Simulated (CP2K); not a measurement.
# C2H4AlF (SMILES C=[CH][AlH][F]): PM6

What is the vertical ionisation energy of C2H4AlF at PM6? 

Program for the calculation: CP2K 2026.2.

5 further runs of the same task are left out: 4 that didn't finish, 1 set aside as unsound or not needed.

## (1) The system as given

The species is C2H4AlF (8 atoms), meant as a singlet with charge 0. As SMILES, `C=[CH][AlH][F]`. The coordinates come from a PBE0-D4/def2-TZVP relaxation. This is one conformer, not always the lowest.

Bond lengths: C1–C2 1.335 Å, C2–Al3 1.926 Å, Al3–F4 1.652 Å, C1–H5 1.089 Å, C1–H6 1.089 Å, C2–H7 1.089 Å, Al3–H8 1.578 Å. Angles: C1–C2–Al3 117.9°, C2–Al3–F4 120.5°, C1–C2–H7 117.5°, Al3–C2–H7 124.6°, C2–C1–H5 121.9°, C2–C1–H6 123.0°, C2–Al3–H8 121.7°, F4–Al3–H8 117.9°, H5–C1–H6 115.1°.

## (2) Energy and gradient at PM6

Input file molecule.pdb:

```
HETATM    1 C    MOL A   1       0.612   1.238  -0.083  1.00  0.00           C
HETATM    2 C    MOL A   1      -0.207   0.389   0.543  1.00  0.00           C
HETATM    3 Al   MOL A   1      -0.436  -1.366  -0.216  1.00  0.00          AL
HETATM    4 F    MOL A   1      -1.431  -2.468   0.508  1.00  0.00           F
HETATM    5 H    MOL A   1       1.140   0.962  -0.994  1.00  0.00           H
HETATM    6 H    MOL A   1       0.802   2.249   0.273  1.00  0.00           H
HETATM    7 H    MOL A   1      -0.699   0.740   1.449  1.00  0.00           H
HETATM    8 H    MOL A   1       0.311  -1.802  -1.536  1.00  0.00           H
END
```

Input file mol.inp:

```
&GLOBAL
   PROJECT mol
   RUN_TYPE ENERGY_FORCE
   PRINT_LEVEL MEDIUM
&END
&FORCE_EVAL
   METHOD QS
   &DFT
      &QS
         METHOD PM6
         EPS_DEFAULT 1.0E-10
         &SE
            &COULOMB
               CUTOFF [angstrom] 50
               RC_RANGE [angstrom] 0
            &END
            &EXCHANGE
               CUTOFF [angstrom] 50
               RC_RANGE [angstrom] 0
            &END
         &END
      &END
      ! cluster boundary conditions
      &POISSON
         PERIODIC NONE
         POISSON_SOLVER ANALYTIC
      &END
      ! SCF settings
      &SCF
         SCF_GUESS ATOMIC
         EPS_SCF 1.0E-07
         MAX_SCF 100
         ADDED_MOS 4
         &DIAGONALIZATION
            ALGORITHM STANDARD
         &END
         &MIXING
            METHOD DIRECT_P_MIXING
            ALPHA 0.4
         &END
      &END
      ! extra output
      &PRINT
         &MOMENTS
            PERIODIC F
            REFERENCE COM
            MAX_MOMENT 1
         &END
         &MO ON
            ENERGIES T
            OCCUPATION_NUMBERS T
            NDIGITS 6
            &EACH
               QS_SCF 0
            &END
            ADD_LAST NUMERIC
         &END
         &HIRSHFELD OFF
         &END
      &END
   &END
   ! structure
   &SUBSYS
      &CELL
         ABC 12.6 14.7 13
         PERIODIC NONE
      &END
      &TOPOLOGY
         COORD_FILE_NAME molecule.pdb
         COORD_FILE_FORMAT PDB
         CONN_FILE_FORMAT OFF
         &CENTER_COORDINATES
         &END
      &END
   &END
   &PRINT
      &FORCES ON
      &END
   &END
&END
```

Launch:

```console
OMP_NUM_THREADS=1 cp2k.psmp -i mol.inp > mol.out 2>&1
```

What it wrote:

```text
CP2K| version string:                                       CP2K version 2026.2
[...]
 GLOBAL| Method name                                                        CP2K
[...]
 GLOBAL| Run type                                                   ENERGY_FORCE
[...]
                             - Atoms:                                          8
[...]
                             - Spherical basis functions:                     25
[...]
 Number of electrons:                                                         22
[...]
     1 P_Mix/Diag. 0.40E+00    0.0     0.73086517       -24.9999795072 -2.50E+01
[...]
    17 DIIS/Diag.  0.56E-07    0.0     0.00000008       -30.2095389592 -1.28E-13
  *** SCF run converged in    17 steps ***
  Core-core repulsion energy [eV]:                           1049.46411698903989
  Core Hamiltonian energy [eV]:                             -1367.96190917683703
  Two-electron integral energy [eV]:                        -1007.09113711967927
  Electronic energy [eV]:                                   -1871.50747773667649
  Total energy [eV]:                                         -822.04336074763660
  Atomic reference energy [eV]:                               819.73516913003084
  Heat of formation [kcal/mol]:                               -53.22816742024483
[...]
 SE_DIPOLE| Moment [Debye]         -1.36328815      -1.61290997       0.93061491
 SE_DIPOLE| Derivative [a.u.]       0.00000000       0.00000000       0.00000000
 ENERGY| Total FORCE_EVAL ( QS ) energy [hartree]            -30.209538959172555
 FORCES| Atomic forces [hartree/bohr]
 FORCES|   Atom     x               y               z               |f|
 FORCES|      1 -5.77301077E-03 -1.66138173E-02 -2.17190879E-03   1.77218444E-02
 FORCES|      2  7.76984952E-03  1.87081715E-02  5.93761200E-04   2.02661984E-02
 FORCES|      3  1.40713389E-03 -6.10800790E-04 -2.27696520E-03   2.74548246E-03
 FORCES|      4  4.75926232E-03  6.87953130E-03 -2.50027047E-03   8.73097252E-03
 FORCES|      5  2.38826448E-03  7.12164170E-03  1.05811954E-03   7.58559191E-03
 FORCES|      6  2.28397429E-04 -3.63964146E-03 -2.55316334E-03   4.45171858E-03
 FORCES|      7 -5.34206916E-03 -1.28388030E-02 -3.89695497E-04   1.39113057E-02
 FORCES|      8 -5.43782771E-03  9.93718017E-04  8.24012256E-03   9.92255337E-03
 FORCES| Sum     2.22044605E-16 -3.88578059E-16  6.93889390E-17
 FORCES| Total atomic force                                       4.52892414E-16
[...]
```

Wall time 1.3 s (1 thread of AMD EPYC 7R43 (Zen 3), shared host); peak memory 0.18 GiB.

## (3) The doublet cation, same level

molecule.pdb is that of step 2.

Input file molecule.inp:

```
&global
   project molecule
   run_type ENERGY_FORCE
   print_level MEDIUM
&end
&force_eval
   method Quickstep
   &dft
      charge 1
      multiplicity 2
      uks T
      &qs
         method PM6
         eps_default 1.0E-10
         &se
            &coulomb
               cutoff [angstrom] 50
               rc_range [angstrom] 0
            &end
            &exchange
               cutoff [angstrom] 50
               rc_range [angstrom] 0
            &end
         &end
      &end
      &poisson
         periodic NONE
         poisson_solver ANALYTIC
      &end
      &scf
         scf_guess ATOMIC
         eps_scf 1.0E-07
         max_scf 40
         &ot
            minimizer CG
            preconditioner FULL_SINGLE_INVERSE
         &end
         &outer_scf
            eps_scf 1.0E-07
            max_scf 10
         &end
      &end
      &print
         &moments
            periodic F
            reference COM
            max_moment 1
         &end
         &mo_cubes
            nlumo 3
            nhomo -1
            write_cube F
         &end
         &hirshfeld OFF
         &end
      &end
   &end
   &subsys
      &cell
         abc 12.6 14.7 13
         periodic NONE
      &end
      &topology
         coord_file_name molecule.pdb
         coord_file_format PDB
         conn_file_format OFF
         &center_coordinates
         &end
      &end
   &end
   &print
      &forces ON
      &end
   &end
&end
```

Launch:

```console
OMP_NUM_THREADS=1 cp2k.psmp molecule.inp > molecule.out
```

What it wrote:

```text
CP2K| version string:                                       CP2K version 2026.2
[...]
 GLOBAL| Method name                                                        CP2K
[...]
 GLOBAL| Run type                                                   ENERGY_FORCE
[...]
                             - Atoms:                                          8
[...]
                             - Spherical basis functions:                     25
[...]
 Number of electrons:                                                         11
[...]
     1 OT CG       0.80E-01    0.1     0.18517085       -26.1225623558 -2.61E+01
[...]
    20 OT CG       0.52E+00    0.0     0.00000009       -29.8320174262 -6.87E-12
  *** SCF run converged in    20 steps ***
  Core-core repulsion energy [eV]:                           1049.46411698903989
  Core Hamiltonian energy [eV]:                             -1331.24215477397479
  Two-electron integral energy [eV]:                        -1059.98487922709933
  Electronic energy [eV]:                                   -1861.23459438752434
  Total energy [eV]:                                         -811.77047739848433
  Atomic reference energy [eV]:                               819.73516913003084
  Heat of formation [kcal/mol]:                               183.67016919381240
[...]
 SE_DIPOLE| Moment [Debye]         -4.01882215      -7.93081992       0.77423815
 SE_DIPOLE| Derivative [a.u.]       0.00000000       0.00000000       0.00000000
 *** WARNING in qs_scf_post_se.F:140 :: Printing of MO cube files not ***
 *** implemented for Semi-Empirical method.                           ***
 ENERGY| Total FORCE_EVAL ( QS ) energy [hartree]            -29.832017426152778
 FORCES| Atomic forces [hartree/bohr]
 FORCES|   Atom     x               y               z               |f|
 FORCES|      1  5.43935013E-02  5.13818730E-02 -4.47023045E-02   8.71610342E-02
 FORCES|      2 -4.82099647E-02 -1.85246507E-02  5.62540963E-02   7.63667907E-02
 FORCES|      3 -1.88577636E-02 -7.25357836E-02 -1.80154747E-02   7.70818557E-02
 FORCES|      4  1.49133410E-02  2.44770695E-02 -5.96779905E-03   2.92771122E-02
 FORCES|      5  8.75244719E-03  4.77952998E-03 -9.39444293E-03   1.37005400E-02
 FORCES|      6  3.65524796E-03  9.12568558E-03  5.87928997E-04   9.84807776E-03
 FORCES|      7 -1.10912557E-02 -7.25678069E-03  1.10044657E-02   1.72271612E-02
 FORCES|      8 -3.55555348E-03  8.55305697E-03  1.02335302E-02   1.38029665E-02
 FORCES| Sum    -3.33066907E-16 -3.19189120E-16  2.35922393E-16
 FORCES| Total atomic force                                       5.18145379E-16
[...]
```

Wall time 4.8 s (1 thread of AMD EPYC 7R43 (Zen 3), shared host); peak memory 0.18 GiB.

## (4) Outcome

At PM6:

```
                                                  quantity           value
                             singlet C2H4AlF: total energy    -30.20954 Eh
                            singlet C2H4AlF: dipole moment          2.31 D
                              singlet C2H4AlF: HOMO energy       -10.74 eV
                              singlet C2H4AlF: LUMO energy         0.47 eV
                            singlet C2H4AlF: HOMO–LUMO gap        11.21 eV
singlet C2H4AlF: heat of formation at this unrelaxed shape  -53.2 kcal/mol
                 singlet C2H4AlF: largest force on an atom      1.042 eV/Å
                              doublet cation: total energy    -29.83202 Eh
 doublet cation: heat of formation at this unrelaxed shape  183.7 kcal/mol
                  doublet cation: largest force on an atom      4.482 eV/Å
        vertical ionisation energy (to the doublet cation)       10.273 eV
```

**Reading.** The vertical ionisation energy comes to 10.27 eV (237 kcal/mol). The largest force (singlet C2H4AlF) is 1.04 eV/Å: the shape isn't a stationary point for this species at this level.
